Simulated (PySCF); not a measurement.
# CaH (SMILES [CaH]): UPBE/STO-3G

Aim: the energy change on altering one bond length of CaH at UPBE/STO-3G, from 2 runs. The job is set up through a Python script.

The calculation is run with PySCF 2.14.0.

10 further runs of the same task are left out: 10 set aside as unsound or not needed.

## Step 1: Starting point

CaH has 2 atoms, charge 0, and is taken as a doublet. As SMILES, `[CaH]`. The coordinates come from a PBE0-D4/def2-TZVP relaxation.

Bond lengths: Ca1–H2 1.990 Å.

## Step 2: A single-point energy at UPBE/STO-3G

run.py

```python
from pyscf import gto, dft

molecule = gto.Mole()
molecule.atom = '''
Ca   0.000000   0.000000   0.020040
H    0.000000   0.000000   2.009840
'''
molecule.verbose = 3
molecule.spin = 1
molecule.charge = 0
molecule.basis = 'sto-3g'
molecule.max_memory = 1860
molecule.build()

ks = dft.UKS(molecule)
ks.xc = 'pbe'
ks.conv_tol = 1e-10
ks.grids.level = 5
ks.kernel()
if not ks.converged:
    ks = ks.newton().run(ks.mo_coeff, ks.mo_occ)

energy = ks.e_tot
print('Final energy', energy)
```

The run is started by

```
$ OMP_NUM_THREADS=1 python run.py
```

What it wrote:

```text
WARN: HOMO -0.0895977324356331 >= LUMO -0.0895977324356332

converged SCF energy = -670.995344340077  <S^2> = 0.75345553  2S+1 = 2.0034526
Final energy -670.9953443400769
```

It took 1.5 s on 1 thread of Arm Neoverse V1, shared host; peak memory 0.16 GiB.

## Step 3: The distorted shape, same level

calc.py

```python
from pyscf import gto, dft

mol = gto.Mole()
mol.atom = '''
Ca     0.000000     0.000000    -4.474418
H      0.000000     0.000000     3.798047
'''
mol.verbose = 3
mol.basis = 'sto-3g'
mol.max_memory = 1860
mol.unit = 'bohr'
mol.spin = 1
mol.build()

mf = dft.UKS(mol)
mf.xc = 'pbe'
mf.grids.level = 5
mf.conv_tol = 1e-10
mf.kernel()
if not mf.converged:
    mf = mf.newton().run(mf.mo_coeff, mf.mo_occ)

e_final = mf.e_tot
print('E = %.10f Eh' % e_final)
```

The run is started by

```
$ OMP_NUM_THREADS=1 python calc.py
```

What it wrote:

```text
converged SCF energy = -670.943580290612  <S^2> = 0.75004756  2S+1 = 2.0000476
E = -670.9435802906 Eh
```

It took 1.9 s on 1 thread of Arm Neoverse V1, shared host; peak memory 0.16 GiB.

## Step 4: Results

At UPBE/STO-3G:

| quantity | value |
| --- | --- |
| first shape: total energy | -670.99534 Eh |
| first shape: dipole moment | 1.35 D |
| first shape: HOMO energy (highest over α and β) | -1.63 eV |
| first shape: LUMO energy (lowest over α and β) | -0.40 eV |
| first shape: ⟨S²⟩ | 0.753 |
| distorted shape: total energy | -670.94358 Eh |
| distorted shape: dipole moment | 0.04 D |
| distorted shape: HOMO energy (highest over α and β) | -2.37 eV |
| distorted shape: LUMO energy (lowest over α and β) | 1.54 eV |
| distorted shape: ⟨S²⟩ | 0.750 |
| energy change with the Ca1–H2 bond stretched from 1.990 to 4.378 Å | 1.409 eV |

**Reading.** With the Ca1–H2 bond stretched from 1.990 to 4.378 Å the energy rises by 1.41 eV (136 kJ/mol). The first shape isn't relaxed at this level, so the change isn't measured from a minimum. The minimal basis adds a large error of its own.
